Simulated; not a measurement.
# Pa: a line through a two-coordinate scan, part 2 of 2

One line of a two-coordinate grid on Pa (I4/mmm, No. 139; 1 atom in the cell): volume per atom is varied, at c/a of the conventional cell = 0.811.

DFT PBE, scalar-relativistic, plane waves, PAW. Earlier steps stand in the parts before.

### Step 10. Point (27.21 Å³, 0.811)

input.yaml

```yaml
crystal:
  lattice:
    - [-2.0313779592, 2.0313779592, 1.6482505542]
    - [2.0313779592, -2.0313779592, 1.6482505542]
    - [2.0313779592, 2.0313779592, -1.6482505542]
  atoms:
    - { symbol: Pa, position: [0.0, 0.0, 0.0] }
basis:
  ecutwfc: 420
kpoints:
  mp_grid: { grid: [20, 20, 20] }
hamiltonian:
  xc: pbe
scf:
  occupations: { method: gaussian, width: 0.15 }
output:
  forces: true
  stress: true
  eigenvalues: true
```

Run with:

```
dft run input.yaml --threads 2 --pin off --max-ram 5120MiB --backend cpu --events-out ev --progress --plain --runs-dir out
```

Log, cut to the lines that bear on the results:

```text
[...]
SCF converged after 6 iterations
Free energy (F): -13647.762385 eV
[...]
E sigma→0 (E₀):  -13647.747236 eV
Entropy (-TS):   -0.030298 eV (-30.298 meV/atom)
Fermi energy:    18.275261 eV
[...]
--- Forces (eV/Å), atoms counted from 1 ---
  atom   1  Pa     0.00000000     0.00000000    -0.00000000
[...]
--- Stress (GPa, compression-positive) ---
       -7.414635       0.000000       0.000000
        0.000000      -7.414635       0.000000
        0.000000       0.000000      -7.691941
  P = ⅓ Tr σ = -7.5071 GPa (-75.071 kbar)
--- Band table (eV; the first three rows and the last of 641) ---
  k-point 0: bands = ["-23.6488", "1.3073", "1.3073", "1.7569", "13.5844", "18.0241", "18.0241", "18.1294", "18.8961", "19.8577", "19.8577", "20.7455", "20.7526", "20.7529", "21.4292", "21.4292"]
[...]
```

Run time: 4.7 s. Hardware: 2 threads of Arm Neoverse V2, shared host; peak memory 0.52 GiB.

Energy on the map's scale: 62 meV/atom.

### Step 11. Grid point (27.70 Å³, 0.811)

input.yaml

```yaml
crystal:
  lattice:
    - [-2.0437223274, 2.0437223274, 1.6582667167]
    - [2.0437223274, -2.0437223274, 1.6582667167]
    - [2.0437223274, 2.0437223274, -1.6582667167]
  atoms:
    - { symbol: Pa, position: [0.0, 0.0, 0.0] }
basis:
  ecutwfc: 420
kpoints:
  mp_grid: { grid: [20, 20, 20] }
hamiltonian:
  xc: pbe
scf:
  occupations: { method: gaussian, width: 0.15 }
output:
  forces: true
  stress: true
  eigenvalues: true
```

Run with:

```
dft run input.yaml --threads 2 --pin off --max-ram 5120MiB --backend cpu --events-out ev --progress --plain --runs-dir out
```

Log, cut to the lines that bear on the results:

```text
[...]
SCF converged after 6 iterations
Free energy (F): -13647.737228 eV
[...]
E sigma→0 (E₀):  -13647.721805 eV
Entropy (-TS):   -0.030845 eV (-30.845 meV/atom)
Fermi energy:    17.915369 eV
[...]
--- Forces (eV/Å), atoms counted from 1 ---
  atom   1  Pa    -0.00000000     0.00000000    -0.00000000
[...]
--- Stress (GPa, compression-positive) ---
       -8.514474       0.000000      -0.000000
        0.000000      -8.514474      -0.000000
        0.000000       0.000000      -8.860527
  P = ⅓ Tr σ = -8.6298 GPa (-86.298 kbar)
--- Band table (eV; the first three rows and the last of 641) ---
  k-point 0: bands = ["-24.0193", "0.8720", "0.8720", "1.3067", "13.2171", "17.6847", "17.6847", "17.7903", "18.5274", "19.4499", "19.4499", "20.3150", "20.3184", "20.3714", "21.0270", "21.0270"]
[...]
```

Wall time 5 s (2 threads of Arm Neoverse V2, shared host); peak memory 0.52 GiB.

Energy on the map's scale: 87 meV/atom.

### Step 12. The run at (28.20 Å³, 0.811)

input.yaml

```yaml
crystal:
  lattice:
    - [-2.0559193468, 2.0559193468, 1.6681633211]
    - [2.0559193468, -2.0559193468, 1.6681633211]
    - [2.0559193468, 2.0559193468, -1.6681633211]
  atoms:
    - { symbol: Pa, position: [0.0, 0.0, 0.0] }
basis:
  ecutwfc: 420
kpoints:
  mp_grid: { grid: [20, 20, 20] }
hamiltonian:
  xc: pbe
scf:
  occupations: { method: gaussian, width: 0.15 }
output:
  forces: true
  stress: true
  eigenvalues: true
```

Run with:

```
dft run input.yaml --threads 2 --pin off --max-ram 5120MiB --backend cpu --events-out ev --progress --plain --runs-dir out
```

Log, cut to the lines that bear on the results:

```text
[...]
SCF converged after 6 iterations
Free energy (F): -13647.708741 eV
[...]
E sigma→0 (E₀):  -13647.693057 eV
Entropy (-TS):   -0.031369 eV (-31.369 meV/atom)
Fermi energy:    17.567289 eV
[...]
--- Forces (eV/Å), atoms counted from 1 ---
  atom   1  Pa    -0.00000000    -0.00000000    -0.00000000
[...]
--- Stress (GPa, compression-positive) ---
       -9.509215      -0.000000       0.000000
       -0.000000      -9.509215       0.000000
        0.000000      -0.000000      -9.922822
  P = ⅓ Tr σ = -9.6471 GPa (-96.471 kbar)
--- Band table (eV; the first three rows and the last of 641) ---
  k-point 0: bands = ["-24.3790", "0.4518", "0.4518", "0.8724", "12.8649", "17.3558", "17.3558", "17.4624", "18.1704", "19.0558", "19.0558", "19.8993", "19.8995", "20.0024", "20.6381", "20.6381"]
[...]
```

It took 5 s on 2 threads of Arm Neoverse V2, shared host; peak memory 0.53 GiB.

Energy on the map's scale: 116 meV/atom.

### Step 13. Grid point (28.70 Å³, 0.811)

input.yaml

```yaml
crystal:
  lattice:
    - [-2.0679733374, 2.0679733374, 1.6779438726]
    - [2.0679733374, -2.0679733374, 1.6779438726]
    - [2.0679733374, 2.0679733374, -1.6779438726]
  atoms:
    - { symbol: Pa, position: [0.0, 0.0, 0.0] }
basis:
  ecutwfc: 420
kpoints:
  mp_grid: { grid: [20, 20, 20] }
hamiltonian:
  xc: pbe
scf:
  occupations: { method: gaussian, width: 0.15 }
output:
  forces: true
  stress: true
  eigenvalues: true
```

Run with:

```
dft run input.yaml --threads 2 --pin off --max-ram 5120MiB --backend cpu --events-out ev --progress --plain --runs-dir out
```

Log, cut to the lines that bear on the results:

```text
[...]
SCF converged after 6 iterations
Free energy (F): -13647.677237 eV
[...]
E sigma→0 (E₀):  -13647.661296 eV
Entropy (-TS):   -0.031882 eV (-31.882 meV/atom)
Fermi energy:    17.230471 eV
[...]
--- Forces (eV/Å), atoms counted from 1 ---
  atom   1  Pa     0.00000000     0.00000000     0.00000000
[...]
--- Stress (GPa, compression-positive) ---
      -10.409352      -0.000000       0.000000
       -0.000000     -10.409352       0.000000
        0.000000      -0.000000     -10.887511
  P = ⅓ Tr σ = -10.5687 GPa (-105.687 kbar)
--- Band table (eV; the first three rows and the last of 641) ---
  k-point 0: bands = ["-24.7284", "0.0456", "0.0456", "0.4533", "12.5268", "17.0367", "17.0367", "17.1450", "17.8244", "18.6748", "18.6748", "19.4944", "19.4982", "19.6453", "20.2619", "20.2619"]
[...]
```

Wall time 5.2 s (2 threads of Arm Neoverse V2, shared host); peak memory 0.53 GiB.

On the map this point reads 147 meV/atom.

### Step 14. The line in numbers

This closing draws on all 2 parts.

| volume per atom (Å³) | step | energy (meV/atom) | slope (meV/atom per Å³) | pressure (GPa) |
| --- | --- | --- | --- | --- |
| 23.71 | 3 | 14 | −28 | 4.4 |
| 24.21 | 4 | 3.6 | −14 | 2.2 |
| 24.71 | – | 0 | −1 | 0.1 |
| 25.21 | 6 | 2.5 | 11 | −1.7 |
| 25.71 | 7 | 10 | 21 | −3.4 |
| 26.21 | 8 | 23 | 31 | −4.9 |
| 26.71 | 9 | 41 | 39 | −6.3 |
| 27.21 | 10 | 62 | 47 | −7.5 |
| 27.70 | 11 | 87 | 54 | −8.6 |
| 28.20 | 12 | 116 | 60 | −9.6 |
| 28.70 | 13 | 147 | 66 | −10.6 |

Energies count from the relaxed crystal. Rows without a step come from runs not printed here or follow by symmetry. Slopes come from the forces (and the stress, where the cell changes), not from differences of energies.

| run | outcome |
| --- | --- |
| step 5, run with ecutwfc 700 eV (against step 4) | -1.5 meV/atom |

**Reading.** The lowest point of the line is at 24.71 Å³, 0 meV/atom from the zero. Energies and slopes round the minimum, fitted together, put the minimum at 24.750 Å³, with a curvature of about 24 meV/atom per (Å³)². V·d²E/dV² there is about 96 GPa, a bulk modulus under this line's constraint. The well is lopsided: two grid steps out, the energy rises by 14 meV/atom towards smaller values and 10 meV/atom towards larger ones. The highest point computed, at 28.70 Å³, lies 147 meV/atom above the lowest. This is one cut through a surface in two coordinates; it holds the lowest point sampled, which need not be a minimum. Spin-orbit coupling is left out for Pa.
